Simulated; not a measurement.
# NaMoH4: a trial structure relaxed, part 2 of 3

Where does this trial cell of NaMoH4 go when cell and atoms are let free?

DFT PBE, scalar-relativistic, plane waves, PAW.

## 4. Another rough relaxation

The end of the coarse run is made exact in the group found at a tolerance of 0.06 Å and reduced to its primitive cell.

File input.yaml:

```yaml
crystal:
  lattice:
    - [3.0245681255, 0.0, 0.0]
    - [-1.5122840628, 2.6193528322, 0.0]
    - [0.0, 0.0, 6.2539935888]
  atoms:
    - { symbol: Na, position: [0.0, 0.0, 0.0] }
    - { symbol: H, position: [0.3333333333, 0.6666666667, 0.3355963002] }
    - { symbol: H, position: [0.3333333333, 0.6666666667, 0.6644036998] }
    - { symbol: H, position: [0.6666666667, 0.3333333333, 0.3355963002] }
    - { symbol: H, position: [0.6666666667, 0.3333333333, 0.6644036998] }
    - { symbol: Mo, position: [0.0, 0.0, 0.5] }
basis:
  ecutwfc: 420
kpoints:
  mp_grid: { grid: [6, 6, 4] }
hamiltonian:
  xc: pbe
scf:
  occupations: { method: gaussian, width: 0.1 }
  lower_state_search: "off"
output:
  forces: true
  stress: true
  eigenvalues: true
relax:
  adjacent_minimum: "off"
  f_tol: 0.04
  max_steps: 70
  cell: { stress_tol: 0.4 }
```

On the command line:

```sh
$ dft run input.yaml --threads 1 --pin off --max-ram 2048MiB --backend cpu --events-out ev --progress --plain --runs-dir out
```

The program printed:

```text
Warning: RAYON_NUM_THREADS=1 ignored (pool sized by the plan → 1); use --threads N
Engine: dft, aarch64-unknown-linux-gnu
Pseudopotentials: kind: paw
Pseudopotential: Na, paw, valence charge 9, recommended cutoff 420 eV (normal), Na.paw
Pseudopotential: H, paw, valence charge 1, recommended cutoff 420 eV (normal), H.paw
Pseudopotential: Mo, paw, valence charge 14, recommended cutoff 420 eV (normal), Mo.paw
Functional definition: PBE
  parameter kappa = 0.804
  parameter beta = 0.06672455060314922
  exchange = pbe_x(kappa = kappa, mu = beta*pi^2/3)
  correlation = pbe_c(beta = beta)
Crystal: 6 atoms, lattice volume = 49.547 Å³
Basis set: ecut = 420 eV, 945 PW (Γ), exchange–correlation on 48×48×90 points (8 copies of the dense FFT grid, shifted against one another)
Bands: 20, of which v1, the nominal top of the filled ones, is band 14 counted from 1 (13 counted from 0)
Symmetry: 24 space group operations
Space group: P6/mmm (ITA 191), of the structure as read, at distance tolerance 3.7e-5 Å
k-points: 21 of 144
Non-local potential: Na, projectors of the file, l = 0: 3, l = 1: 2, l = 2: 1
Non-local potential: H, projectors of the file, l = 0: 2, l = 1: 1
Non-local potential: Mo, projectors of the file, l = 0: 3, l = 1: 2, l = 2: 2, l = 3: 1
PAW form: soft (Blöchl's): semilocal exchange-correlation on the pseudo side does not see the compensation charge
PAW one-centre angular grid: Na, 110 points (default); XC on 64 Gauss nodes
PAW one-centre angular grid: H, 110 points (default); XC on 64 Gauss nodes
PAW one-centre angular grid: Mo, 590 points (default); XC on 64 Gauss nodes
Initial density: superposition of atomic densities (neutral atoms: chi_scale 0, normalization atom), corrected by the library's trained network
Initial wavefunctions: pseudopotential atomic-orbital guess
Functional: x = pbe(κ = 0.804, μ = 0.2195149727645171), c = pbe(β = 0.06672455060314922)
SCF iter   1: F=—  HF=-6504.124896 eV  |F-HF|=—  |Δ(HF+E_count)|=         —  Δρ=1.39e-2  dr2=3.50e-1  ethr=1.77e-3  ⟨swp⟩=5.7  Hψ=1981  notcnv=0
preconditioner: auto → none  [insulator: Δε(μ)=0.137 eV  Ē_g=8.587 eV  σ=0.100 eV  W_gap=0.65  n_scr=10 (ndim 8)  ℏωp=17.5 eV  f_vac=0.000  D(μ)=1.00/eV (n_scr^D=2)  ε∞_Penn≈5.2]
SCF iter   2: F=—  HF=-6504.078925 eV  |F-HF|=—  |Δ(HF+E_count)|=   4.60e-2  Δρ=6.16e-3  dr2=1.23e-2  ethr=1.30e-3  ⟨swp⟩=1.5  Hψ=609  notcnv=0  defer=22
SCF iter   3: F=—  HF=-6504.077844 eV  |F-HF|=—  |Δ(HF+E_count)|=   1.08e-3  Δρ=2.49e-3  dr2=2.07e-3  ethr=4.56e-5  ⟨swp⟩=2.3  Hψ=546  notcnv=0  defer=24
SCF iter   4: F=—  HF=-6504.078000 eV  |F-HF|=—  |Δ(HF+E_count)|=   1.57e-4  Δρ=5.22e-4  dr2=1.01e-4  ethr=7.68e-6  ⟨swp⟩=1.1  Hψ=394  notcnv=0  defer=24
SCF iter   5: F=—  HF=-6504.078020 eV  |F-HF|=—  |Δ(HF+E_count)|=   1.96e-5  Δρ=4.11e-5  dr2=4.94e-7  ethr=3.73e-7  ⟨swp⟩=2.0  Hψ=455  notcnv=0  defer=24
SCF iter   6: F=—  HF=-6504.077986 eV  |F-HF|=—  |Δ(HF+E_count)|=   3.43e-5  Δρ=1.09e-5  dr2=2.75e-8  ethr=3.70e-10  ⟨swp⟩=9.1  Hψ=1958  notcnv=0
SCF iter   7: F=-6504.077986 eV  HF=-6504.077986 eV  |F-HF|=4.18e-11  |Δ(HF+E_count)|=   1.11e-9  Δρ=2.58e-6  dr2=2.93e-9  ethr=1.02e-10  ⟨swp⟩=2.0  Hψ=1332  notcnv=0
SCF 1 converged in 7 iterations: F = -6504.077986 eV  dr2 = 2.93e-9
relax step   1: F+E_penalty+E_count = -6504.07798576 eV  Δ(F+E_penalty+E_count) = +0.000e0 eV  max|allowed force component| = 5.463e-3 eV/Å  Δτ_max = 0.0000 Å  P = -0.019 GPa  Ω = 49.547 Å³  (7 SCF iters, dr2 threshold 1.00e-7 eV, accepted)
Crystal: 6 atoms, lattice volume = 49.553 Å³
Basis set: ecut = 420 eV, 933 PW (Γ), exchange–correlation on 48×48×90 points (8 copies of the dense FFT grid, shifted against one another)
Initial density: handed on by an earlier stage of this run
Initial wavefunctions: those handed on with the density
iter 1 solved again at ethr=2.24e-5 eV; its pass at ethr=3.10e-3 eV (dr2=6.05e-3 eV) is discarded
SCF iter   1: F=—  HF=-6504.080331 eV  |F-HF|=—  |Δ(HF+E_count)|=         —  Δρ=1.82e-3  dr2=5.45e-3  ethr=2.24e-5  ⟨swp⟩=2.0  Hψ=2295  notcnv=0
preconditioner: auto → Kerker (q_TF=auto, 2.466 Å⁻¹)  [metal: Δε(μ)=0.081 eV  Ē_g=8.657 eV  σ=0.100 eV  W_gap=0.39  n_scr=10 (ndim 8)  ℏωp=17.5 eV  f_vac=0.000  D(μ)=1.79/eV (n_scr^D=10)]
SCF iter   2: F=—  HF=-6504.079941 eV  |F-HF|=—  |Δ(HF+E_count)|=   3.90e-4  Δρ=1.00e-3  dr2=2.44e-3  ethr=2.02e-5  ⟨swp⟩=1.0  Hψ=420  notcnv=0
SCF iter   3: F=—  HF=-6504.079610 eV  |F-HF|=—  |Δ(HF+E_count)|=   3.31e-4  Δρ=2.88e-4  dr2=2.02e-4  ethr=9.05e-6  ⟨swp⟩=1.0  Hψ=420  notcnv=0
SCF iter   4: F=—  HF=-6504.079540 eV  |F-HF|=—  |Δ(HF+E_count)|=   6.96e-5  Δρ=1.04e-4  dr2=3.48e-6  ethr=7.47e-7  ⟨swp⟩=1.1  Hψ=423  notcnv=0
SCF iter   5: F=—  HF=-6504.079540 eV  |F-HF|=—  |Δ(HF+E_count)|=   1.03e-8  Δρ=4.06e-5  dr2=7.87e-7  ethr=1.29e-8  ⟨swp⟩=2.0  Hψ=633  notcnv=0
SCF iter   6: F=-6504.079540 eV  HF=-6504.079540 eV  |F-HF|=1.89e-8  |Δ(HF+E_count)|=   2.67e-7  Δρ=9.96e-6  dr2=8.69e-8  ethr=2.22e-9  ⟨swp⟩=5.0  Hψ=1586  notcnv=0
SCF 2 converged in 6 iterations: F = -6504.079540 eV  dr2 = 8.69e-8
relax step   2: F+E_penalty+E_count = -6504.07953973 eV  Δ(F+E_penalty+E_count) = -1.554e-3 eV  max|allowed force component| = 2.193e-2 eV/Å  Δτ_max = 0.0040 Å  P = +0.120 GPa  Ω = 49.553 Å³  energy of the carried Pulay correction = -1.717e-5 eV  (6 SCF iters, dr2 threshold 6.00e-7 eV, accepted)
Initial wavefunctions: pseudopotential atomic-orbital guess (no wavefunctions were taken with the density)
iter 1 solved again at ethr=2.57e-8 eV; its pass at ethr=3.10e-3 eV (dr2=6.93e-6 eV) is discarded
SCF iter   1: F=—  HF=-6504.079601 eV  |F-HF|=—  |Δ(HF+E_count)|=         —  Δρ=1.31e-4  dr2=4.14e-7  ethr=2.57e-8  ⟨swp⟩=3.6  Hψ=3153  notcnv=0
preconditioner: auto → none  [insulator: Δε(μ)=0.214 eV  Ē_g=8.694 eV  σ=0.100 eV  W_gap=0.51  n_scr=10 (ndim 8)  ℏωp=17.5 eV  f_vac=0.000  D(μ)=1.92/eV (n_scr^D=22)  ε∞_Penn≈5.0]
SCF iter   2: F=—  HF=-6504.079626 eV  |F-HF|=—  |Δ(HF+E_count)|=   2.55e-5  Δρ=6.54e-5  dr2=6.42e-8  ethr=1.53e-9  ⟨swp⟩=2.0  Hψ=548  notcnv=0
SCF iter   3: F=—  HF=-6504.079644 eV  |F-HF|=—  |Δ(HF+E_count)|=   1.76e-5  Δρ=2.02e-5  dr2=8.43e-9  ethr=2.38e-10  ⟨swp⟩=2.0  Hψ=549  notcnv=0
iter 4 did not close the SCF: its close was put off for the readings that it lacked (scf_convergence_deferred on its scf_iter line)
SCF iter   4: F=-6504.079646 eV  HF=-6504.079646 eV  |F-HF|=1.83e-9  |Δ(HF+E_count)|=   1.83e-6  Δρ=9.60e-7  dr2=2.73e-10  ethr=3.12e-11  ⟨swp⟩=2.0  Hψ=551  notcnv=0
iter 5 did not close the SCF: its close was put off for the readings that it lacked (scf_convergence_deferred on its scf_iter line)
SCF iter   5: F=-6504.079646 eV  HF=-6504.079646 eV  |F-HF|=5.91e-11  |Δ(HF+E_count)|=   1.88e-9  Δρ=2.32e-7  dr2=3.22e-11  ethr=1.01e-12  ⟨swp⟩=2.1  Hψ=580  notcnv=0
SCF iter   6: F=-6504.079646 eV  HF=-6504.079646 eV  |F-HF|=1.82e-12  |Δ(HF+E_count)|=  7.37e-11  Δρ=3.89e-8  dr2=4.24e-13  ethr=1.00e-12  ⟨swp⟩=1.6  Hψ=943  notcnv=0
SCF 3 converged in 6 iterations: F = -6504.079646 eV  dr2 = 4.24e-13
relax step   3: F+E_penalty+E_count = -6504.07964563 eV  Δ(F+E_penalty+E_count) = -1.059e-4 eV  max|allowed force component| = 2.178e-2 eV/Å  Δτ_max = 0.0000 Å  P = +0.122 GPa  Ω = 49.553 Å³  stress off target by 2.21e-1 GPa  SCF on the basis re-selected at this cell (its energy is not comparable with the rows above)  (6 SCF iters)
basis re-selected at this cell: Δ(F+E_penalty+E_count) = -1.059e-4 eV, ΔP = +0.002 GPa vs the last step (what re-selecting the basis moved, of the pressure what is left beyond the Pulay correction that the steps carried, after the strain that the cell walked since its last selection, with what the two solves' SCF thresholds leave and, on support functions, any second-order correction that the steps lacked; it is no measure of the basis error at this ecutwfc). This SCF's stress stands 2.21e-1 GPa from its target on what of the cell is left free (relax.cell.stress_tol is 4.00e-1 GPa) and its largest allowed force component is 2.18e-2 eV/Å (relax.f_tol is 4.00e-2 eV/Å): within both
SCF converged after 6 iterations
Free energy (F): -6504.079646 eV
Harris-Foulkes:  -6504.079646 eV  (|F-HF|=1.82e-12)
Internal energy: -6504.070028 eV  (E = F + TS)
E sigma→0 (E₀):  -6504.074837 eV
Entropy (-TS):   -0.009618 eV (-1.603 meV/atom)
Fermi energy:    10.018816 eV
--- Per-component energies (eV) ---
  E_band       = -378.979742
  E_kinetic    = 617.232679
  E_local      = -2606.055645  (includes V_loc(G=0)·N_el)
  E_nonlocal   = 264.117008
  E_hartree    = 929.248203
  E_xc         = -259.072959
  E_vxc        = -326.699418  (∫ρ·V_xc dr)
  E_paw        = -3466.363111  (= ΣΔE_a)
  E_vpaw       = -186.066655  (= ΣTr[D̂ρ^β])
  E_aug_tail   = -0.004115  (compensation charges beyond the density's cutoff)
  E_ewald      = -1983.172089
  E_smearing   = -0.009618  (= −TS)
  E_closure    = -0.000000  (closes the sum)
  Σ components = -6504.079646   (vs F -6504.079646, Δ=0.00e0)
--- Forces (eV/Å), atoms counted from 1 ---
  atom   1  Na    -0.00000000     0.00000000     0.00000000
  atom   2  H     -0.00000000     0.00000000     0.02177614
  atom   3  H      0.00000000     0.00000000    -0.02177614
  atom   4  H     -0.00000000     0.00000000     0.02177614
  atom   5  H      0.00000000    -0.00000000    -0.02177614
  atom   6  Mo     0.00000000     0.00000000     0.00000000
  max |Σ_I F_I| component: 6.94e-18 eV/Å
--- Stress (GPa, compression-positive) ---
        0.071820       0.000000      -0.000000
        0.000000       0.071820       0.000000
       -0.000000       0.000000       0.221144
  P = ⅓ Tr σ = 0.1216 GPa (1.216 kbar)
--- Band table (eV; the first three rows and the last of 21) ---
  k-point 0: bands = ["-51.5101", "-43.4651", "-25.4744", "-25.4744", "-25.3639", "-15.3314", "-15.3314", "-15.3186", "-1.5150", "2.1523", "5.8365", "7.9561", "7.9561", "10.1766", "10.5104", "10.5104", "11.7006", "14.6624", "15.4646", "21.0728"]
  k-point 1: bands = ["-51.5101", "-43.4652", "-25.4744", "-25.4744", "-25.3638", "-15.3314", "-15.3314", "-15.3197", "-1.4646", "1.9414", "6.2582", "7.9564", "7.9564", "9.8060", "10.5114", "10.5114", "11.7077", "14.6401", "15.5499", "21.1743"]
  k-point 2: bands = ["-51.5101", "-43.4652", "-25.4744", "-25.4744", "-25.3635", "-15.3314", "-15.3314", "-15.3209", "-1.4108", "1.7482", "6.7399", "7.9567", "7.9567", "9.3591", "10.5123", "10.5123", "11.7159", "14.6183", "15.6406", "21.1835"]
  k-point 20: bands = ["-51.4213", "-43.4403", "-25.9201", "-25.9201", "-25.2270", "-15.4787", "-15.4787", "-15.2774", "3.2685", "3.2685", "3.9127", "3.9127", "9.4161", "12.1380", "12.1380", "13.0716", "13.0716", "13.7813", "13.8565", "16.5600"]
--- Relaxed structure (2 steps of the walk, 2 accepted, 1 SCFs on fresh bases) ---
  F+E_penalty+E_count = -6504.07964563 eV   max|allowed force component| = 2.178e-2 eV/Å   (the final SCF, on the basis selected at the relaxed cell)
  cell:  # Å, volume = 49.5534 Å³
    - [3.01125906751472, 2.874048013290377e-11, 0.0]
    - [-1.50562953378225, 2.6078268498296175, 0.0]
    - [0.0, 0.0, 6.310253782393823]
  atoms:
    - { symbol: Na, position: [1.0945488670818403e-34, 6.535727861058572e-35, 4.6229753072859087e-20] }
    - { symbol: H, position: [0.33333333333333337, 0.6666666666666666, 0.3349583600469372] }
    - { symbol: H, position: [0.33333333333333337, 0.6666666666666666, 0.6650416399530628] }
    - { symbol: H, position: [0.6666666666666666, 0.3333333333333333, 0.3349583600469372] }
    - { symbol: H, position: [0.6666666666666666, 0.3333333333333333, 0.6650416399530628] }
    - { symbol: Mo, position: [7.330537929215749e-35, 6.535727861098412e-35, 0.5000000000000001] }
```

It took 5 s on 1 thread of Arm Neoverse V1, shared host; peak memory 0.31 GiB.

The steps of the relaxation:

```
step  energy from step 1 (eV/cell)  largest force component (eV/Å)  pressure (GPa)  volume (Å³)
   1                        0.0000                          0.0055           -0.02        49.55
   2                       -0.0016                          0.0219            0.12        49.55
   3                       -0.0017                          0.0218            0.12        49.55
```

Step 1 is the start. Step 3 repeats the geometry before it on a plane-wave basis chosen anew for that cell, so its energy need not be comparable with the rows above.

|  | before | after | change |
| --- | --- | --- | --- |
| a (Å) | 3.025 | 3.011 | -0.4 % |
| b (Å) | 3.025 | 3.011 | -0.4 % |
| c (Å) | 6.254 | 6.310 | +0.9 % |
| volume (Å³/atom) | 8.26 | 8.26 | 0.0 % |
| shortest distance (Å) | 1.746 | 1.739 | -0.4 % |
| space group (0.01 Å) | P6/mmm | P6/mmm | same |

Forces and stress were held to the start's 24 operations: a distortion of lower symmetry was not tested.

(Continued in part 3 of 3.)
